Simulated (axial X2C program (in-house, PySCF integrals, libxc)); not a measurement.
**A two-component session on WGe: properties at the nuclei**

Wanted for WGe: properties at the nuclei, at the two-component level.

Method: two-component X2C with atomic mean-field terms, W dyall-cv3z, Ge dyall-cv3z; program: an in-house X2C program for linear molecules on PySCF integrals.

All values are calculated.

### Step 1. Set-up

Input file task.json:

```json
{"zs": [74, 32], "q": 0, "bas": ["dyall-cv3z", "dyall-cv3z"], "r0": 2.58, "levels": ["PBE0", "HF", "LDA", "BP86", "B3LYP"], "nst": 3}
```

Keys: zs atomic numbers; q charge; bas basis sets; r0 starting distance in Å; levels methods (HF also brings MP2); nst determinants followed.

The run is started by

```console
$ python soeom.py task.json out
```

Nuclei are Gaussian, cores are contracted, and the Gaunt term is on.

### Step 2. Expectation values, lowest determinant

R = 2.394 Å. State: Ω = 3 (excess of +ω over −ω: ω = 1/2, ω = 5/2).

Output of the PBE0 run:

```text
two-component X2C + atomic mean field  PBE0
basis functions 293  fitting functions 1507  grid points 5799
iter        total energy     max residual
   1     -18240.177035283     1.27e-05
   2     -18240.177035241     3.98e-05
   3     -18240.177035293     3.65e-06
   4     -18240.177035294     2.86e-06
converged
one-electron -26103.99248529  Coulomb 7763.57841134  exact exchange -100.45360330  xc functional -308.01106933  nuclear repulsion 523.43009000  atomic mean-field constant -14.72837871
```

The highest occupied spinor is 58% Ge p, 29% W d, 6% W p.

```csv
level,Eeff magnitude (GV/cm),Ws magnitude W (kHz),A∥/gI W (MHz),qzz W (a.u.),A∥/gI Ge (MHz),qzz Ge (a.u.),μ (D)
PBE0,20.5,6.15,984,0.03,153,-3.10,-2.25
HF,30.5,9.5,1010,-1.14,158,-4.00,-2.86
LDA,14.2,4.17,905,-0.22,116,-2.66,-1.45
BP86,14.5,4.24,972,-0.19,123,-2.69,-1.61
B3LYP,13.4,3.74,810,0.25,135,-2.75,-1.78
```

Eeff is the effective electric field on the electron dipole moment in this Ω state and Ws the scalar–pseudoscalar constant (defined with the proton number Z and per Ω); A∥ is the parallel hyperfine constant, which follows by multiplying with the nuclear g factor gI = μI/(I μN); qzz is the electric field gradient, eQq0 = 234.96 MHz × Q/barn × qzz; μ is positive if Ge is the positive end. The operators were transformed with the bare-nucleus X2C matrices.

### Step 3. Expectation values, a higher determinant

R = 2.394 Å. State: Ω = 1 (excess of +ω over −ω: ω = -3/2, ω = 5/2), 0.16 eV above the lowest in the PBE0 search for states (made at or near this distance, with looser thresholds).

Output of the PBE0 run:

```text
two-component X2C + atomic mean field  PBE0
basis functions 293  fitting functions 1507  grid points 5799
iter        total energy     max residual
   1     -18240.171283923     1.51e-05
   2     -18240.171283867     4.74e-05
   3     -18240.171283943     5.38e-06
   4     -18240.171283946     3.78e-06
   5     -18240.171283949     2.42e-06
   6     -18240.171283951     1.04e-06
converged
one-electron -26103.89735058  Coulomb 7763.49007265  exact exchange -100.45440840  xc functional -308.01130890  nuclear repulsion 523.43009000  atomic mean-field constant -14.72837871
```

The highest occupied spinor is 59% Ge p, 28% W d, 6% W p.

```csv
level,Eeff magnitude (GV/cm),Ws magnitude W (kHz),A∥/gI W (MHz),qzz W (a.u.),A∥/gI Ge (MHz),qzz Ge (a.u.),μ (D)
PBE0,22,19.7,2720,0.10,-375,-3.15,-2.31
HF,13.7,8.02,2740,-1.41,-692,-3.21,-3.61
LDA,17.4,15,2320,0.24,-378,-2.68,-1.50
BP86,17.1,14.8,2570,0.13,-360,-2.71,-1.66
B3LYP,15.8,13.2,2150,0.48,-378,-2.79,-1.85
```

### Step 4. Expectation values, a higher determinant

R = 2.394 Å. State: Ω = 1 (excess of +ω over −ω: ω = -1/2, ω = 3/2), 0.37 eV above the lowest in the PBE0 search for states (made at or near this distance, with looser thresholds).

Output of the PBE0 run:

```text
two-component X2C + atomic mean field  PBE0
basis functions 293  fitting functions 1507  grid points 5799
iter        total energy     max residual
   1     -18240.163423322     1.13e-05
   2     -18240.163423317     2.36e-05
   3     -18240.163423340     1.07e-05
   4     -18240.163423345     3.97e-06
   5     -18240.163423351     4.85e-06
   6     -18240.163423354     1.55e-06
   7     -18240.163423355     1.25e-06
converged
one-electron -26101.59306706  Coulomb 7761.11286696  exact exchange -100.43017616  xc functional -307.95475838  nuclear repulsion 523.43009000  atomic mean-field constant -14.72837871
```

The highest occupied spinor is 48% Ge p, 41% W d, 6% W p.

```csv
level,Eeff magnitude (GV/cm),Ws magnitude W (kHz),A∥/gI W (MHz),qzz W (a.u.),A∥/gI Ge (MHz),qzz Ge (a.u.),μ (D)
PBE0,27,27,-1490,-5.35,-202,-1.67,-2.47
HF,74.5,75.4,-2440,-7.48,-233,-1.03,-2.75
LDA,11.4,10.4,-648,-5.57,-118,-1.53,-1.62
BP86,13.1,12.1,-909,-5.67,-130,-1.57,-1.75
B3LYP,13.7,13.1,-674,-5.03,-153,-1.57,-1.89
```

### Step 5. What came out

| quantity | value |
| --- | --- |
| lowest determinant | Ω = 3 (excess of +ω over −ω: ω = 1/2, ω = 5/2) |
| Eeff magnitude (GV/cm), PBE0 | 20.5 |
| Ws magnitude W (kHz), PBE0 | 6.15 |
| A∥/gI W (MHz), PBE0 | 984 |
| qzz W (a.u.), PBE0 | 0.03 |
| higher determinant | Ω = 1 (excess of +ω over −ω: ω = -3/2, ω = 5/2) |
| Eeff magnitude (GV/cm), PBE0, higher determinant | 22 |
| Ws magnitude W (kHz), PBE0, higher determinant | 19.7 |
| A∥/gI W (MHz), PBE0, higher determinant | 2720 |
| qzz W (a.u.), PBE0, higher determinant | 0.10 |
| higher determinant | Ω = 1 (excess of +ω over −ω: ω = -1/2, ω = 3/2) |
| Eeff magnitude (GV/cm), PBE0, higher determinant | 27 |
| Ws magnitude W (kHz), PBE0, higher determinant | 27 |
| A∥/gI W (MHz), PBE0, higher determinant | -1490 |
| qzz W (a.u.), PBE0, higher determinant | -5.35 |

In words: In the first state, the effective field runs from 13.4 to 30.5 GV/cm over the mean-field levels, so the levels don't agree on it. The expectation values come from single determinants, which for open shells can mix terms of unlike spin or miss the lowest Ω, so a determinant need not be a state. Eeff is the effective electric field on the electron dipole moment in this Ω state and Ws the scalar–pseudoscalar constant (defined with the proton number Z and per Ω); A∥ is the parallel hyperfine constant, which follows by multiplying with the nuclear g factor gI = μI/(I μN); qzz is the electric field gradient, eQq0 = 234.96 MHz × Q/barn × qzz; μ is positive if Ge is the positive end. The operators were transformed with the bare-nucleus X2C matrices.

Run times: 3 timed runs behind this (inputs of 2 atoms) took 10 to 17 s of wall time each, on one thread of Arm Neoverse V1. The hosts were shared with other jobs, which can slow a run.
